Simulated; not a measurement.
C2H7AlGe, SMILES C=[C]([AlH2])[GeH3], energies of removing a hydrogen

Program: the DFT code, driven from Python.

`c2h7alge_bde.py`:
```python
import logging
import sys

import dft as az

logging.basicConfig(stream=sys.stdout, format="[%(levelname)s] %(message)s")
logger = logging.getLogger("dft_job")
logger.setLevel(logging.INFO)

BASIS_SET = "6-31G*"
XC = "r2scan"
DISPERSION = "d4"


def single_point(molecule, charge=0, unpaired=0):
    calc = molecule.calculation().basis(gaussian=BASIS_SET).functional(XC, dispersion=DISPERSION)
    if charge:
        calc = calc.charge(charge)
    if unpaired:
        calc = calc.spin("collinear", total=unpaired)
    return calc.run().report["free_energy_ev"]

GEOMETRY = """
C     0.63070    1.28050    0.78980
C     0.15400    0.18300    0.22790
Al    0.92430   -1.54470    0.72130
Ge   -1.11810    0.22060   -1.14480
H     0.15660    2.26930    0.45930
H     1.36020    1.33920    1.53380
H     2.13250   -1.59850    1.84690
H     0.49010   -2.87240    0.02850
H    -2.14780    1.42080   -0.86160
H    -1.99440   -1.11310   -1.07540
H    -0.52270    0.35830   -2.50510
"""

def without(molecule, index):
    rest = az.Crystal.molecule()
    for i, site in enumerate(molecule.cartesian_sites):
        if i != index:
            rest = rest.atom(site.symbol, site.position_ang)
    return rest

molecule = az.Crystal.molecule()
for line in GEOMETRY.strip().splitlines():
    symbol, *xyz = line.split()
    molecule = molecule.atom(symbol, [float(v) for v in xyz])

whole = single_point(molecule, 0)
hydrogen = single_point(az.Crystal.molecule().atom("H", (0, 0, 0)), 0, 1)
logger.info(f"E(molecule) = {whole:.5f} eV, E(H) = {hydrogen:.5f} eV")
for index in [5, 7, 10]:
    radical = single_point(without(molecule, index), 0, 1)
    logger.info(f"H{index}: homolysis {(radical + hydrogen - whole):.3f} eV")
    anion = single_point(without(molecule, index), -1)
    logger.info(f"H{index}: loss of a proton {(anion - whole):.3f} eV")
```

```console
$ python c2h7alge_bde.py
[INFO] E(molecule) = -65290.70642 eV, E(H) = -13.55744 eV
[INFO] H5: homolysis 4.679 eV
[INFO] H5: loss of a proton 17.602 eV
[INFO] H7: homolysis 3.635 eV
[INFO] H7: loss of a proton 16.899 eV
[INFO] H10: homolysis 3.557 eV
[INFO] H10: loss of a proton 15.955 eV
```

Reading the output:
- Total energies depend on the basis set; only differences at equal settings carry meaning.
- The geometry is a force-field or estimated start, not a minimum of this method, and the basis set is short of its limit. All parts are taken at fixed geometry, without zero-point energy.
- Anions want diffuse functions, which this basis lacks.
- The whole script took 2.9 min on 1 thread of AMD EPYC 7571 (shared host), peak memory 0.3 GiB.
